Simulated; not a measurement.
# Cd3InO: one candidate of a structure search

Aim: relax a trial structure of Cd3InO and see where it ends.

Method: DFT PBE, scalar-relativistic, plane waves, PAW.

## 1. Starting point

It takes space group Pm-3m (No. 221, cubic). Conventional cell: a = 4.985 Å, b = 4.985 Å, c = 4.985 Å, α = 90.00°, β = 90.00°, γ = 90.00°. Cd (site symmetry 4/mmm) is surrounded by 2 In at 2.49 Å and 8 Cd at 3.53 Å and 4 O at 3.53 Å. Around In (site symmetry m-3m) lie 6 Cd at 2.49 Å. O (site symmetry m-3m) is surrounded by 12 Cd at 3.53 Å.

Structure file:

```cif
data_structure
_symmetry_space_group_name_H-M 'P 1'
_symmetry_Int_Tables_number 1
_cell_length_a 4.9855
_cell_length_b 4.9855
_cell_length_c 4.9855
_cell_angle_alpha 90.000
_cell_angle_beta 90.000
_cell_angle_gamma 90.000
_cell_volume 123.91
loop_
_atom_site_label
_atom_site_type_symbol
_atom_site_fract_x
_atom_site_fract_y
_atom_site_fract_z
_atom_site_occupancy
Cd1 Cd 0.00000 0.50000 0.50000 1
Cd2 Cd 0.50000 0.00000 0.50000 1
Cd3 Cd 0.50000 0.50000 0.00000 1
In1 In 0.50000 0.50000 0.50000 1
O1 O 0.00000 0.00000 0.00000 1
```

Recipe of the guess: random cell by space group and Wyckoff sites (Pm-3m, No. 221). The dimensions are guesses.

## 2. The guess as it stands, on a coarse mesh

File input.yaml:

```yaml
crystal:
  lattice:
    - [4.98545411, 0.0, 0.0]
    - [0.0, 4.98545411, 0.0]
    - [0.0, 0.0, 4.98545411]
  atoms:
    - { symbol: Cd, position: [0.0, 0.5, 0.5] }
    - { symbol: Cd, position: [0.5, 0.0, 0.5] }
    - { symbol: Cd, position: [0.5, 0.5, 0.0] }
    - { symbol: In, position: [0.5, 0.5, 0.5] }
    - { symbol: O, position: [0.0, 0.0, 0.0] }
basis:
  ecutwfc: 420
kpoints:
  mp_grid: { grid: [4, 4, 4] }
hamiltonian:
  xc: pbe
scf:
  occupations: { method: gaussian, width: 0.1 }
  lower_state_search: "off"
output:
  forces: true
  stress: true
  eigenvalues: true
```

The run is started by

```bash
dft run input.yaml --threads 1 --pin off --max-ram 2560MiB --backend cpu --events-out ev --progress --plain --runs-dir out
```

Output, cut to the lines that bear on the results:

```text
Warning: RAYON_NUM_THREADS=1 ignored (pool sized by the plan → 1); use --threads N
[...]
Pseudopotentials: kind: paw
Pseudopotential: Cd, paw, valence charge 20, recommended cutoff 420 eV (normal), Cd.paw
Pseudopotential: In, paw, valence charge 13, recommended cutoff 420 eV (normal), In.paw
Pseudopotential: O, paw, valence charge 6, recommended cutoff 420 eV (normal), O.paw
Functional definition: PBE
[...]
Crystal: 5 atoms, lattice volume = 123.912 Å³
Basis set: ecut = 420 eV, 2469 PW (Γ), exchange–correlation on 72×72×72 points (8 copies of the dense FFT grid, shifted against one another)
Bands: 48, of which v1, the nominal top of the filled ones, is band 40 counted from 1 (39 counted from 0)
Symmetry: 48 space group operations
Space group: Pm-3m (ITA 221), of the structure as read, at distance tolerance 5.0e-5 Å
k-points: 10 of 64
[...]
SCF iter   1: F=—  HF=-30921.728628 eV  |F-HF|=—  |Δ(HF+E_count)|=         —  Δρ=5.18e-3  dr2=9.45e-2  ethr=1.77e-3  ⟨swp⟩=6.9  Hψ=1837  notcnv=0  defer=6
[...]
SCF iter   9: F=-30921.716914 eV  HF=-30921.716914 eV  |F-HF|=1.51e-8  |Δ(HF+E_count)|=   5.74e-8  Δρ=3.89e-6  dr2=2.45e-8  ethr=1.27e-10  ⟨swp⟩=8.3  Hψ=2150  notcnv=0
[...]
SCF converged after 9 iterations
Free energy (F): -30921.716914 eV
[...]
E sigma→0 (E₀):  -30921.688891 eV
Entropy (-TS):   -0.056046 eV (-11.209 meV/atom)
Fermi energy:    8.403842 eV
[...]
--- Forces (eV/Å), atoms counted from 1 ---
  atom   1  Cd     0.00000000    -0.00000000     0.00000000
  atom   2  Cd     0.00000000    -0.00000000     0.00000000
  atom   3  Cd     0.00000000     0.00000000    -0.00000000
  atom   4  In     0.00000000     0.00000000     0.00000000
  atom   5  O     -0.00000000    -0.00000000     0.00000000
[...]
--- Stress (GPa, compression-positive) ---
       10.646585       0.000000       0.000000
        0.000000      10.646585       0.000000
        0.000000       0.000000      10.646585
  P = ⅓ Tr σ = 10.6466 GPa (106.466 kbar)
--- Band table (eV; the first three rows and the last of 10) ---
[...]
```

Wall time 4.2 s (1 thread of Arm Neoverse V2, shared host); peak memory 0.38 GiB.

Read-out: pressure 10.6 GPa, largest force 0.00 eV/Å, gap on this mesh none (metal). A cheap, loose relaxation comes first.

## 3. Spin check on a coarse mesh

input.yaml: that of step 2 with these lines changed.

```diff
@@ -10,3 +10,3 @@
     - { symbol: In, position: [0.5, 0.5, 0.5] }
-    - { symbol: O, position: [0.0, 0.0, 0.0] }
+    - { symbol: O, position: [0.0, 0.0, 0.0], spin: 1.0 }
 basis:
@@ -24 +24,4 @@
   eigenvalues: true
+  populations: true
+magnetization:
+  spin_polarized: true
```

The run is started by

```bash
dft run input.yaml --threads 1 --pin off --max-ram 2560MiB --backend cpu --events-out ev --progress --plain --runs-dir out
```

Output, cut to the lines that bear on the results:

```text
[...]
SCF converged after 17 iterations
Magnetization: 0.9068 μB (39.9534 up, 39.0466 down)
Absolute magnetization: 1.1166 μB (∫|ρ↑−ρ↓|, with the PAW one-centre terms)
Spin contamination: 0.0415 ħ² per cell (⟨S²⟩ above its minimum at these occupations)
Per-site moments (μB) at R_I (Å): [(0.004179609027487449, 1.0282499101875), (0.004179609027487824, 1.0282499101875), (0.004179609027487453, 1.0282499101875), (0.018706311353652163, 1.0282499101875), (0.9086861715164981, 1.4541649684960796)]
Free energy (F): -30921.893114 eV
[...]
E sigma→0 (E₀):  -30921.879095 eV
Entropy (-TS):   -0.028036 eV (-5.607 meV/atom)
Fermi energy:    8.678010 eV
[...]
--- Forces (eV/Å), atoms counted from 1 ---
  atom   1  Cd     0.00000000     0.00000000     0.00000000
  atom   2  Cd     0.00000000    -0.00000000     0.00000000
  atom   3  Cd    -0.00000000    -0.00000000     0.00000000
  atom   4  In     0.00000000     0.00000000    -0.00000000
  atom   5  O     -0.00000000     0.00000000    -0.00000000
[...]
--- Stress (GPa, compression-positive) ---
       10.982627       0.000000      -0.000000
        0.000000      10.982627       0.000000
       -0.000000       0.000000      10.982627
  P = ⅓ Tr σ = 10.9826 GPa (109.826 kbar)
--- Band table (eV; the first three rows and the last of 20) ---
[...]
--- Löwdin populations: 5 sites ---
  site symbol       q [e]    m [muB]
     0     Cd     18.7838    -0.0034
     1     Cd     18.7838    -0.0034
     2     Cd     18.7838    -0.0034
     3     In     15.3559     0.1002
     4      O      6.8279     0.9290
  spilling = 0.005884 (of n_electrons = 79.000000)
```

It took 14 s on 1 thread of Arm Neoverse V2, shared host; peak memory 0.42 GiB.

By site:

| atom | moment in the atom's sphere (μB) | Löwdin electrons |
| --- | --- | --- |
| Cd1 | 0.00 | 18.78 |
| Cd2 | 0.00 | 18.78 |
| Cd3 | 0.00 | 18.78 |
| In4 | 0.02 | 15.36 |
| O5 | 0.91 | 6.83 |

The Löwdin counts miss 0.46 of the 79 electrons, which the atomic orbitals do not span, so they are no charges.

The same cell is solved with trial moments on O. The largest site moment that stays is 0.91 μB and the cell's total 0.91 μB. The workflow keeps spin only above 0.25 μB on a site, so spin is kept from here on.

## 4. Coarse relaxation

input.yaml: that of step 3 with these lines changed.

```diff
@@ -27 +27,6 @@
   spin_polarized: true
+relax:
+  adjacent_minimum: "off"
+  f_tol: 0.04
+  max_steps: 70
+  cell: { stress_tol: 0.4 }
```

The run is started by

```bash
dft run input.yaml --threads 1 --pin off --max-ram 2560MiB --backend cpu --events-out ev --progress --plain --runs-dir out
```

Output:

```text
Warning: RAYON_NUM_THREADS=1 ignored (pool sized by the plan → 1); use --threads N
Engine: dft, aarch64-unknown-linux-gnu
[... 5 set-up lines as earlier in the session ...]
  parameter kappa = 0.804
  parameter beta = 0.06672455060314922
  exchange = pbe_x(kappa = kappa, mu = beta*pi^2/3)
  correlation = pbe_c(beta = beta)
Crystal: 5 atoms, lattice volume = 123.912 Å³
Basis set: ecut = 420 eV, 2469 PW (Γ), exchange–correlation on 72×72×72 points (8 copies of the dense FFT grid, shifted against one another)
Bands: 48, of which v1, the nominal top of the filled ones, is band 40 counted from 1 (39 counted from 0)
[... 2 set-up lines as earlier in the session ...]
Magnetic group: BNS 221.92 (UNI 1594), of the structure as read, at distance tolerance 5.0e-5 Å
k-points: 10 of 64
Non-local potential: Cd, projectors of the file, l = 0: 3, l = 1: 2, l = 2: 2, l = 3: 1
Non-local potential: In, projectors of the file, l = 0: 2, l = 1: 2, l = 2: 2, l = 3: 2
Non-local potential: O, projectors of the file, l = 0: 2, l = 1: 2, l = 2: 1
PAW form: soft (Blöchl's): semilocal exchange-correlation on the pseudo side does not see the compensation charge
PAW one-centre angular grid: Cd, 590 points (default); XC on 64 Gauss nodes
PAW one-centre angular grid: In, 590 points (default); XC on 64 Gauss nodes
PAW one-centre angular grid: O, 110 points (default); XC on 64 Gauss nodes
Starting moments: Σ|m| = 1 μB on 1 of 5 sites
Initial wavefunctions: pseudopotential atomic-orbital guess
Functional: x = pbe(κ = 0.804, μ = 0.2195149727645171), c = pbe(β = 0.06672455060314922)
SCF iter   1: F=—  HF=-30926.043454 eV  |F-HF|=—  |Δ(HF+E_count)|=         —  Δρ=8.78e-2 (↑5.58e-2 ↓8.78e-2)  dr2=4.25e1  dr2_m=3.45e-1  M=1.905 μB ∫|m|=1.977 μB  β_m=1.00  ethr=3.10e-3  ⟨swp⟩=8.0  Hψ=3775  notcnv=0  defer=4
preconditioner: auto → Resta (q_TF=auto, 2.531 Å⁻¹)  ε∞=4.2  [insulator: Δε(μ)=0.203 eV  Ē_g=13.815 eV  σ=0.100 eV  W_gap=0.72  n_scr=32 (ndim 8)  ℏωp=24.7 eV  f_vac=0.068  D(μ)=1.28/eV (n_scr^D=6)  ε∞_Penn≈4.2]
spin=Collinear: Resta preconditioning applied to the charge; magnetization (m = ρ↑ − ρ↓) channel mixes plain (no charge-response kernel on spin).
SCF iter   2: F=—  HF=-30923.164524 eV  |F-HF|=—  |Δ(HF+E_count)|=    2.88e0  Δρ=8.45e-2 (↑1.87e-2 ↓8.45e-2)  dr2=1.51e1  dr2_m=1.56e0  M=0.176 μB ∫|m|=0.389 μB  β_m=0.30  ethr=3.10e-3  ⟨swp⟩=3.9  Hψ=2010  notcnv=0  defer=54
preconditioner: auto → Kerker (q_TF=auto, 2.531 Å⁻¹)  [metal: Δε(μ)=0.029 eV  Ē_g=13.398 eV  σ=0.100 eV  W_gap=0.16  n_scr=32 (ndim 8)  ℏωp=24.7 eV  f_vac=0.055  D(μ)=3.40/eV (n_scr^D=26)]
spin=Collinear: Kerker preconditioning applied to the charge; magnetization (m = ρ↑ − ρ↓) channel mixes plain (no charge-response kernel on spin).
SCF iter   3: F=—  HF=-30922.099558 eV  |F-HF|=—  |Δ(HF+E_count)|=    1.06e0  Δρ=1.09e-2 (↑1.09e-2 ↓1.05e-2)  dr2=1.08e0  dr2_m=8.78e-3  M=1.000 μB ∫|m|=1.188 μB  β_m=0.30  ethr=3.10e-3  ⟨swp⟩=2.2  Hψ=1731  notcnv=0  defer=49
SCF iter   4: F=—  HF=-30922.042242 eV  |F-HF|=—  |Δ(HF+E_count)|=   5.73e-2  Δρ=8.67e-3 (↑8.67e-3 ↓8.28e-3)  dr2=7.62e-1  dr2_m=5.15e-3  M=0.996 μB ∫|m|=1.185 μB  β_m=0.30  ethr=1.37e-3  ⟨swp⟩=1.1  Hψ=1122  notcnv=0  defer=49
SCF iter   5: F=—  HF=-30921.880468 eV  |F-HF|=—  |Δ(HF+E_count)|=   1.62e-1  Δρ=4.36e-3 (↑4.10e-3 ↓4.36e-3)  dr2=8.32e-2  dr2_m=1.26e-2  M=0.916 μB ∫|m|=1.122 μB  β_m=0.30  ethr=9.65e-4  ⟨swp⟩=2.8  Hψ=1208  notcnv=0  defer=50
SCF iter   6: F=—  HF=-30921.878110 eV  |F-HF|=—  |Δ(HF+E_count)|=   2.36e-3  Δρ=3.03e-3 (↑2.92e-3 ↓3.03e-3)  dr2=2.41e-2  dr2_m=7.58e-3  M=0.909 μB ∫|m|=1.119 μB  β_m=0.30  ethr=1.05e-4  ⟨swp⟩=1.6  Hψ=1130  notcnv=0  defer=50
SCF iter   7: F=—  HF=-30921.884428 eV  |F-HF|=—  |Δ(HF+E_count)|=   6.32e-3  Δρ=2.47e-3 (↑2.47e-3 ↓2.25e-3)  dr2=7.13e-3  dr2_m=4.62e-3  M=0.907 μB ∫|m|=1.118 μB  β_m=0.30  ethr=3.06e-5  ⟨swp⟩=2.2  Hψ=1471  notcnv=0  defer=51
SCF iter   8: F=—  HF=-30921.890857 eV  |F-HF|=—  |Δ(HF+E_count)|=   6.43e-3  Δρ=2.36e-3 (↑1.31e-3 ↓2.36e-3)  dr2=7.01e-3  dr2_m=3.03e-3  M=0.906 μB ∫|m|=1.110 μB  β_m=0.30  ethr=9.03e-6  ⟨swp⟩=2.0  Hψ=1694  notcnv=0  defer=53
SCF iter   9: F=—  HF=-30921.891314 eV  |F-HF|=—  |Δ(HF+E_count)|=   4.56e-4  Δρ=1.44e-3 (↑8.91e-4 ↓1.44e-3)  dr2=1.55e-3  dr2_m=1.34e-3  M=0.907 μB ∫|m|=1.112 μB  β_m=1.00  ethr=8.88e-6  ⟨swp⟩=1.7  Hψ=996  notcnv=0  defer=53
SCF iter  10: F=—  HF=-30921.893060 eV  |F-HF|=—  |Δ(HF+E_count)|=   1.75e-3  Δρ=2.38e-4 (↑2.38e-4 ↓2.19e-4)  dr2=1.63e-4  dr2_m=1.94e-6  M=0.907 μB ∫|m|=1.112 μB  β_m=0.30  ethr=1.96e-6  ⟨swp⟩=2.0  Hψ=1428  notcnv=0  defer=53
SCF iter  11: F=—  HF=-30921.893096 eV  |F-HF|=—  |Δ(HF+E_count)|=   3.55e-5  Δρ=1.43e-4 (↑1.43e-4 ↓1.42e-4)  dr2=4.85e-5  dr2_m=4.43e-6  M=0.907 μB ∫|m|=1.111 μB  β_m=0.30  ethr=2.06e-7  ⟨swp⟩=1.9  Hψ=970  notcnv=0  defer=53
Mixer restart at iter 11: flushing history
spin-set hold released at iteration 11 (site moments contracting): the magnetisation degrees of freedom join the quasi-Newton model from the next iteration; the mixer history was flushed
SCF iter  12: F=—  HF=-30921.893041 eV  |F-HF|=—  |Δ(HF+E_count)|=   5.50e-5  Δρ=1.16e-4 (↑1.10e-4 ↓1.16e-4)  dr2=3.62e-5  dr2_m=3.29e-6  M=0.907 μB ∫|m|=1.111 μB  β_m=0.65  ethr=6.13e-8  ⟨swp⟩=1.1  Hψ=914  notcnv=0  defer=53
SCF iter  13: F=—  HF=-30921.893106 eV  |F-HF|=—  |Δ(HF+E_count)|=   6.51e-5  Δρ=4.61e-5 (↑4.61e-5 ↓3.64e-5)  dr2=7.62e-6  dr2_m=4.69e-8  M=0.907 μB ∫|m|=1.111 μB  β_m=0.72  ethr=4.58e-8  ⟨swp⟩=2.0  Hψ=1363  notcnv=0  defer=53
SCF iter  14: F=—  HF=-30921.893111 eV  |F-HF|=—  |Δ(HF+E_count)|=   5.10e-6  Δρ=3.98e-5 (↑2.30e-5 ↓3.98e-5)  dr2=9.42e-6  dr2_m=1.05e-7  M=0.907 μB ∫|m|=1.110 μB  β_m=0.72  ethr=9.64e-9  ⟨swp⟩=2.0  Hψ=1411  notcnv=0  defer=53
SCF iter  15: F=—  HF=-30921.893113 eV  |F-HF|=—  |Δ(HF+E_count)|=   2.34e-6  Δρ=1.22e-5 (↑7.56e-6 ↓1.22e-5)  dr2=1.89e-7  dr2_m=7.04e-8  M=0.907 μB ∫|m|=1.110 μB  β_m=0.86  ethr=9.64e-9  ⟨swp⟩=2.0  Hψ=1168  notcnv=0  defer=53
iter 16 did not close the SCF: its close was put off for a magnetic moment that had not settled (scf_convergence_deferred on its scf_iter line)
SCF iter  16: F=-30921.893114 eV  HF=-30921.893114 eV  |F-HF|=2.04e-8  |Δ(HF+E_count)|=   1.73e-7  Δρ=5.05e-6 (↑3.19e-6 ↓5.05e-6)  dr2=2.58e-8  dr2_m=1.49e-8  M=0.907 μB ∫|m|=1.110 μB  β_m=0.93  ethr=1.27e-10  ⟨swp⟩=10.8  Hψ=3710  notcnv=0
SCF iter  17: F=-30921.893114 eV  HF=-30921.893114 eV  |F-HF|=4.48e-9  |Δ(HF+E_count)|=   3.09e-8  Δρ=1.56e-6 (↑8.04e-7 ↓1.56e-6)  dr2=7.37e-9  dr2_m=7.58e-10  M=0.907 μB ∫|m|=1.111 μB  ethr=3.27e-11  ⟨swp⟩=1.5  Hψ=2534  notcnv=0
SCF 1 converged in 17 iterations: F = -30921.893114 eV  dr2 = 7.37e-9
relax step   1: F+E_penalty+E_count = -30921.89311356 eV  Δ(F+E_penalty+E_count) = +0.000e0 eV  max|allowed force component| = 4.458e-28 eV/Å  Δτ_max = 0.0000 Å  P = +10.983 GPa  Ω = 123.912 Å³  (17 SCF iters, dr2 threshold 1.00e-7 eV, accepted)
[... from here on, the SCF cycles and remarks between the steps are left out ...]
relax step   2: F+E_penalty+E_count = -30922.64908885 eV  Δ(F+E_penalty+E_count) = -7.560e-1 eV  max|allowed force component| = 3.510e-29 eV/Å  Δτ_max = 0.0000 Å  P = +3.220 GPa  Ω = 142.932 Å³  energy of the carried Pulay correction = -1.600e-2 eV  (11 SCF iters, dr2 threshold 5.00e-7 eV, accepted)
relax step   3: F+E_penalty+E_count = -30922.76974081 eV  Δ(F+E_penalty+E_count) = -1.207e-1 eV  max|allowed force component| = 3.800e-29 eV/Å  Δτ_max = 0.0000 Å  P = +1.118 GPa  Ω = 152.633 Å³  energy of the carried Pulay correction = -2.332e-2 eV  (9 SCF iters, dr2 threshold 5.00e-7 eV, accepted)
relax step   4: F+E_penalty+E_count = -30922.78722358 eV  Δ(F+E_penalty+E_count) = -1.748e-2 eV  max|allowed force component| = 1.307e-28 eV/Å  Δτ_max = 0.0000 Å  P = +0.104 GPa  Ω = 158.342 Å³  energy of the carried Pulay correction = -2.740e-2 eV  (12 SCF iters, dr2 threshold 5.00e-7 eV, accepted)
relax step   5: F+E_penalty+E_count = -30922.86341955 eV  Δ(F+E_penalty+E_count) = -7.620e-2 eV  max|allowed force component| = 1.150e-28 eV/Å  Δτ_max = 0.0000 Å  P = +0.739 GPa  Ω = 158.342 Å³  stress off target by 7.39e-1 GPa  SCF on the basis re-selected at this cell (its energy is not comparable with the rows above)  (10 SCF iters)
relax step   6: F+E_penalty+E_count = -30922.87226352 eV  Δ(F+E_penalty+E_count) = -8.844e-3 eV  max|allowed force component| = 4.326e-29 eV/Å  Δτ_max = 0.0000 Å  P = +0.166 GPa  Ω = 162.705 Å³  energy of the carried Pulay correction = -3.420e-3 eV  (10 SCF iters, dr2 threshold 5.00e-7 eV, accepted)
relax step   7: F+E_penalty+E_count = -30922.87576454 eV  Δ(F+E_penalty+E_count) = -3.501e-3 eV  max|allowed force component| = 4.260e-29 eV/Å  Δτ_max = 0.0000 Å  P = +0.163 GPa  Ω = 162.705 Å³  stress off target by 1.63e-1 GPa  SCF on the basis re-selected at this cell (its energy is not comparable with the rows above)  (6 SCF iters)
basis re-selected at this cell: Δ(F+E_penalty+E_count) = -3.501e-3 eV, ΔP = -0.002 GPa vs the last step (what re-selecting the basis moved, of the pressure what is left beyond the Pulay correction that the steps carried, after the strain that the cell walked since its last selection, with what the two solves' SCF thresholds leave and, on support functions, any second-order correction that the steps lacked; it is no measure of the basis error at this ecutwfc). This SCF's stress stands 1.63e-1 GPa from its target on what of the cell is left free (relax.cell.stress_tol is 4.00e-1 GPa) and its largest allowed force component is 4.26e-29 eV/Å (relax.f_tol is 4.00e-2 eV/Å): within both
SCF converged after 6 iterations
Magnetization: 1.2237 μB (40.1118 up, 38.8882 down)
Absolute magnetization: 1.4562 μB (∫|ρ↑−ρ↓|, with the PAW one-centre terms)
Spin contamination: 0.0955 ħ² per cell (⟨S²⟩ above its minimum at these occupations)
Per-site moments (μB) at R_I (Å): [(-0.00139480137202774, 1.1259728618654337), (-0.0013948013720274965, 1.1259728618654337), (-0.0013948013720275728, 1.1259728618654337), (0.022982948406508347, 1.1259728618654337), (1.2219193855106865, 1.5923660921141436)]
Free energy (F): -30922.875765 eV
Harris-Foulkes:  -30922.875765 eV  (|F-HF|=5.12e-9)
Internal energy: -30922.836083 eV  (E = F + TS)
E sigma→0 (E₀):  -30922.855924 eV
Entropy (-TS):   -0.039681 eV (-7.936 meV/atom)
Fermi energy:    5.458375 eV
--- Per-component energies (eV) ---
  E_band       = -1780.502932
  E_kinetic    = 1925.371508
  E_local      = -14528.545791  (includes V_loc(G=0)·N_el)
  E_nonlocal   = 511.957495
  E_hartree    = 6559.768938
  E_xc         = -814.894909
  E_vxc        = -851.985108  (∫ρ·V_xc dr)
  E_paw        = -16559.838688  (= ΣΔE_a)
  E_vpaw       = -1956.841997  (= ΣTr[D̂ρ^β])
  E_aug_tail   = 0.002327  (compensation charges beyond the density's cutoff)
  E_ewald      = -8016.656963
  E_smearing   = -0.039681  (= −TS)
  E_closure    = -0.000000  (closes the sum)
  Σ components = -30922.875765   (vs F -30922.875765, Δ=0.00e0)
--- Forces (eV/Å), atoms counted from 1 ---
  atom   1  Cd    -0.00000000    -0.00000000     0.00000000
  atom   2  Cd     0.00000000    -0.00000000    -0.00000000
  atom   3  Cd     0.00000000    -0.00000000    -0.00000000
  atom   4  In     0.00000000     0.00000000     0.00000000
  atom   5  O      0.00000000    -0.00000000    -0.00000000
  max |Σ_I F_I| component: 6.19e-29 eV/Å
--- Stress (GPa, compression-positive) ---
        0.163366      -0.000000       0.000000
       -0.000000       0.163366      -0.000000
        0.000000      -0.000000       0.163366
  P = ⅓ Tr σ = 0.1634 GPa (1.634 kbar)
--- Band table (eV; the first three rows and the last of 20) ---
  k-point 0 ↑: bands = ["-96.9816", "-96.9815", "-96.9815", "-58.0568", "-58.0568", "-58.0568", "-58.0303", "-58.0303", "-58.0303", "-58.0303", "-58.0303", "-58.0303", "-10.9478", "-9.0598", "-9.0598", "-8.8488", "-8.8488", "-8.8488", "-3.9450", "-2.9720", "-2.9720", "-2.9720", "-2.8403", "-2.8403", "-2.7447", "-2.7447", "-2.7447", "-2.7381", "-2.7381", "-2.7104", "-2.7104", "-2.7104", "-2.6674", "-0.6785", "3.5897", "3.5897", "3.5897", "4.8233", "4.8233", "4.8233", "5.1646", "5.1646", "7.4098", "10.7371", "10.7371", "10.7371", "11.2504", "11.2504"]
[... 3 lines left out ...]
--- Relaxed structure (5 steps of the walk, 5 accepted, 2 SCFs on fresh bases) ---
  F+E_penalty+E_count = -30922.87576454 eV   max|allowed force component| = 4.260e-29 eV/Å   (the final SCF, on the basis selected at the relaxed cell)
  cell:  # Å, volume = 162.7054 Å³
    - [5.459262360559678, -1.2197556314452491e-33, 1.925929944387236e-33]
    - [-1.861732279574328e-33, 5.459262360559678, 0.0]
    - [1.5407439555097885e-33, 0.0, 5.459262360559678]
  atoms:
    - { symbol: Cd, position: [-7.932228569789938e-34, 0.5, 0.5] }
    - { symbol: Cd, position: [0.5, -9.786515767943779e-35, 0.5] }
    - { symbol: Cd, position: [0.5, 0.5, -4.738733950787946e-34] }
    - { symbol: In, position: [0.5, 0.5, 0.5] }
    - { symbol: O, position: [-1.751271242670467e-34, 1.0816675322530657e-34, 6.696037104354556e-35] }
--- Löwdin populations: 5 sites ---
  site symbol       q [e]    m [muB]
     0     Cd     18.9932    -0.0213
     1     Cd     18.9932    -0.0213
     2     Cd     18.9932    -0.0213
     3     In     15.0597     0.1322
     4      O      6.6418     1.2442
  spilling = 0.004038 (of n_electrons = 79.000000)
```

It took 78 s on 1 thread of Arm Neoverse V2, shared host; peak memory 0.49 GiB.

The steps of the relaxation:

| step | E - E(step 1) (eV/cell) | largest force component (eV/Å) | pressure (GPa) | volume (Å³) |
| --- | --- | --- | --- | --- |
| 1 | 0.0000 | 0.0000 | 10.98 | 123.91 |
| 2 | -0.7560 | 0.0000 | 3.22 | 142.93 |
| 3 | -0.8766 | 0.0000 | 1.12 | 152.63 |
| 4 | -0.8941 | 0.0000 | 0.10 | 158.34 |
| 5 | -0.9703 | 0.0000 | 0.74 | 158.34 |
| 6 | -0.9792 | 0.0000 | 0.17 | 162.71 |
| 7 | -0.9827 | 0.0000 | 0.16 | 162.71 |

Step 1 is the start. Steps 5, 7 each repeat the geometry before them on a plane-wave basis chosen anew, so the energy can jump there without any move.

|  | before | after | change |
| --- | --- | --- | --- |
| a (Å) | 4.985 | 5.459 | +9.5 % |
| b (Å) | 4.985 | 5.459 | +9.5 % |
| c (Å) | 4.985 | 5.459 | +9.5 % |
| volume (Å³/atom) | 24.78 | 32.54 | +31.3 % |
| shortest distance (Å) | 2.493 | 2.730 | +9.5 % |
| space group (0.01 Å) | Pm-3m | Pm-3m | same |

Forces and stress were held to the start's 48 operations: a distortion of lower symmetry was not tested.

By site:

| atom | moment in the atom's sphere (μB) | Löwdin electrons |
| --- | --- | --- |
| Cd1 | 0.00 | 18.99 |
| Cd2 | 0.00 | 18.99 |
| Cd3 | 0.00 | 18.99 |
| In4 | 0.02 | 15.06 |
| O5 | 1.22 | 6.64 |

The Löwdin counts miss 0.32 of the 79 electrons, which the atomic orbitals do not span, so they are no charges.

(Part 1 of 2 ends here.)
